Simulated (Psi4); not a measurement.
# CH3Cl2Si (SMILES [CH2][SiH](Cl)Cl): UPBE/6-31G(d) (spherical functions)

Aim: the vertical ionisation energy of CH3Cl2Si at UPBE/6-31G* (spherical functions), from 2 runs. 

The calculation is run with Psi4 1.11.

## (1) Starting point

CH3Cl2Si: 7 atoms, total charge 0, spin state doublet. SMILES: `[CH2][SiH](Cl)Cl`. The coordinates come from a PBE0-D4/def2-TZVP relaxation. This is one conformer, not always the lowest.

Bond lengths: C1–Si2 1.823 Å, Si2–Cl3 2.049 Å, Si2–Cl4 2.049 Å, C1–H5 1.085 Å, C1–H6 1.085 Å, Si2–H7 1.475 Å. Angles: C1–Si2–Cl3 110.0°, C1–Si2–Cl4 110.0°, Cl3–Si2–Cl4 107.9°, C1–Si2–H7 112.5°, Cl3–Si2–H7 108.1°, Cl4–Si2–H7 108.2°, Si2–C1–H5 122.1°, Si2–C1–H6 122.1°, H5–C1–H6 115.8°.

## (2) The energy at UPBE/6-31G(d) (spherical functions)

calc.inp

```
memory 2200 mb

molecule geom {
  0 2
  C     -0.692700     0.892600     0.197500
  Si     0.466300    -0.499500    -0.003900
  Cl     1.593800    -0.235400    -1.694300
  Cl    -0.574000    -2.252500    -0.209200
  H     -1.447700     1.127200    -0.545500
  H     -0.668800     1.540600     1.067500
  H      1.384500    -0.641000     1.142000
  symmetry c1
  no_reorient
  no_com
}

set {
  reference uks
  puream true
  e_convergence 1e-09
  d_convergence 1e-08
  scf_type pk
  dft_radial_points 99
  dft_spherical_points 590
  maxiter 100
}

energy_value, wavefunction = energy("pbe/6-31G*", return_wfn=True)
```

Launch:

```bash
$ psi4 calc.inp calc.out -n 1
```

calc.out:

```text
[...]
  Running in c1 symmetry.
[...]
  Nuclear repulsion =  261.789143782980091
[...]
  Multiplicity = 2
[...]
  Nalpha       = 29
  Nbeta        = 28
[...]
    Number of basis functions: 74
[...]
   @UKS iter   1: -1248.93763800067904    4.55418e-02   8.74814e-03 ADIIS/DIIS
[...]
   @UKS iter  14: -1249.19559245970163    2.27374e-13   1.81487e-09 DIIS
[...]
   @S^2 Observed:                7.530953301E-01
[...]
    Orbital Energies [Eh]
    ---------------------
    Alpha Occupied:
       1A   -100.659932     2A   -100.659895     3A    -65.476527
       4A     -9.929863     5A     -9.177150     6A     -9.177089
       7A     -6.999457     8A     -6.999421     9A     -6.992409
      10A     -6.992372    11A     -6.992022    12A     -6.991980
      13A     -5.117713    14A     -3.530964    15A     -3.529044
      16A     -3.525915    17A     -0.778080    18A     -0.752078
      19A     -0.646307    20A     -0.485579    21A     -0.411755
      22A     -0.376711    23A     -0.366636    24A     -0.356953
      25A     -0.303407    26A     -0.297939    27A     -0.286910
      28A     -0.282236    29A     -0.227305
    Alpha Virtual:
[...]
  @UKS Final Energy: -1249.19559245970163
   => Energetics <=
    Nuclear Repulsion Energy =            261.7891437829800907
    One-Electron Energy =               -2246.5545304994461731
    Two-Electron Energy =                 819.0053199082933588
    DFT Exchange-Correlation Energy =     -83.4355256515289057
    Empirical Dispersion Energy =           0.0000000000000000
    VV10 Nonlocal Energy =                  0.0000000000000000
    Total Energy =                      -1249.1955924597016292
[...]
 Multipole Moments:
 ------------------------------------------------------------------------------------
     Multipole            Electronic (a.u.)      Nuclear  (a.u.)        Total (a.u.)
 ------------------------------------------------------------------------------------
 L = 1.  Multiply by 2.5417464519 to convert [e a0] to [Debye]
 Dipole X            :        -36.1469736           35.8605768           -0.2863968
 Dipole Y            :         79.8717855          -79.1887843            0.6830012
 Dipole Z            :         56.3778477          -55.8699419            0.5079058
 Magnitude           :                                                    0.8980435
[...]
```

Run time: 28 s. Hardware: 1 thread of Intel Xeon Platinum 8259CL at 2.50GHz (Skylake/Cascade Lake), shared host; peak memory 0.93 GiB.

## (3) The singlet cation: energy and forces at PBE/6-31G(d) (spherical functions)

input.in

```
memory 2.2 GB

molecule {
  1 1
  C     -1.30901329     1.68676954     0.37322091
  Si     0.88117929    -0.94391820    -0.00736993
  Cl     3.01184550    -0.44484153    -3.20176297
  Cl    -1.08470280    -4.25660810    -0.39533071
  H     -2.73575651     2.13009929    -1.03084560
  H     -1.26384883     2.91131207     2.01728264
  H      2.61632582    -1.21131445     2.15806723
  units bohr
  symmetry c1
  no_reorient
  no_com
}

set {
  puream               true
  e_convergence        1e-09
  d_convergence        1e-08
  scf_type             pk
  dft_radial_points    99
  dft_spherical_points 590
}

result, w = gradient('pbe/6-31G*', return_wfn=True)
oeprop(w, 'DIPOLE', 'QUADRUPOLE', 'LOWDIN_CHARGES', title='PBE')
```

Launch:

```bash
$ psi4 -i input.in -o input.out -n 1
```

input.out, cut to the lines that bear on the results:

```text
[...]
  Running in c1 symmetry.
[...]
  Nuclear repulsion =  261.789143725078929
[...]
  Multiplicity = 1
[...]
  Nalpha       = 28
  Nbeta        = 28
[...]
    Number of basis functions: 74
[...]
   @RKS iter   1: -1248.76518750745072    2.17992e-01   5.00996e-03 DIIS/ADIIS
[...]
   @RKS iter  14: -1248.84498517700945   -1.13687e-12   2.59021e-09 DIIS
[...]
  @RKS Final Energy: -1248.84498517700945
   => Energetics <=
    Nuclear Repulsion Energy =            261.7891437250789295
    One-Electron Energy =               -2233.7896923283306023
    Two-Electron Energy =                 806.2370815082532545
    DFT Exchange-Correlation Energy =     -83.0815180820112005
    Empirical Dispersion Energy =           0.0000000000000000
    VV10 Nonlocal Energy =                  0.0000000000000000
    Total Energy =                      -1248.8449851770094483
[...]
  -Total Gradient:
     Atom            X                  Y                   Z
    ------   -----------------  -----------------  -----------------
       1        0.009130649469    -0.004853324382     0.007729689379
       2       -0.033901461404     0.035508606042    -0.001768824041
       3        0.004550901131    -0.010137285116     0.001528233478
       4        0.009436158288    -0.005272337335    -0.002019133106
       5        0.009304103801    -0.004320017126     0.007198613170
       6        0.000827126450    -0.007882021426    -0.009423058293
       7        0.000649914866    -0.003038617915    -0.003242179781
[...]
 Multipole Moments:
 ------------------------------------------------------------------------------------
     Multipole            Electronic (a.u.)      Nuclear  (a.u.)        Total (a.u.)
 ------------------------------------------------------------------------------------
 L = 1.  Multiply by 2.5417464519 to convert [e a0] to [Debye]
 Dipole X            :        -36.2077470           35.8605767           -0.3471703
 Dipole Y            :         79.5649091          -79.1887844            0.3761247
 Dipole Z            :         55.8547841          -55.8699418           -0.0151577
 Magnitude           :                                                    0.5120808
 L = 2.  Multiply by 1.3450342976 to convert [e a0^2] to [Debye ang]
 Quadrupole XX       :       -238.4319236          211.2910994          -27.1408242
 Quadrupole XY       :        -20.3250535           18.1463695           -2.1786840
[...]
```

It took 26 s on 1 thread of Intel Xeon Platinum 8259CL at 2.50GHz (Skylake/Cascade Lake), shared host; peak memory 0.93 GiB.

## (4) Results

At UPBE/6-31G* (spherical functions):

| quantity | value |
| --- | --- |
| doublet CH3Cl2Si: total energy | -1249.19559 Eh |
| doublet CH3Cl2Si: dipole moment | 2.28 D |
| doublet CH3Cl2Si: HOMO energy (highest over α and β) | -6.19 eV |
| doublet CH3Cl2Si: LUMO energy (lowest over α and β) | -4.06 eV |
| doublet CH3Cl2Si: ⟨S²⟩ | 0.753 |
| singlet cation: total energy | -1248.84499 Eh |
| singlet cation: HOMO energy | -13.25 eV |
| singlet cation: LUMO energy | -12.52 eV |
| singlet cation: HOMO–LUMO gap | 0.72 eV |
| singlet cation: largest force on an atom | 2.526 eV/Å |
| vertical ionisation energy (to the singlet cation) | 9.541 eV |

In words: Removing an electron at fixed nuclei costs 9.54 eV (921 kJ/mol). Only the singlet of the ionised species was computed; a triplet could lie lower.
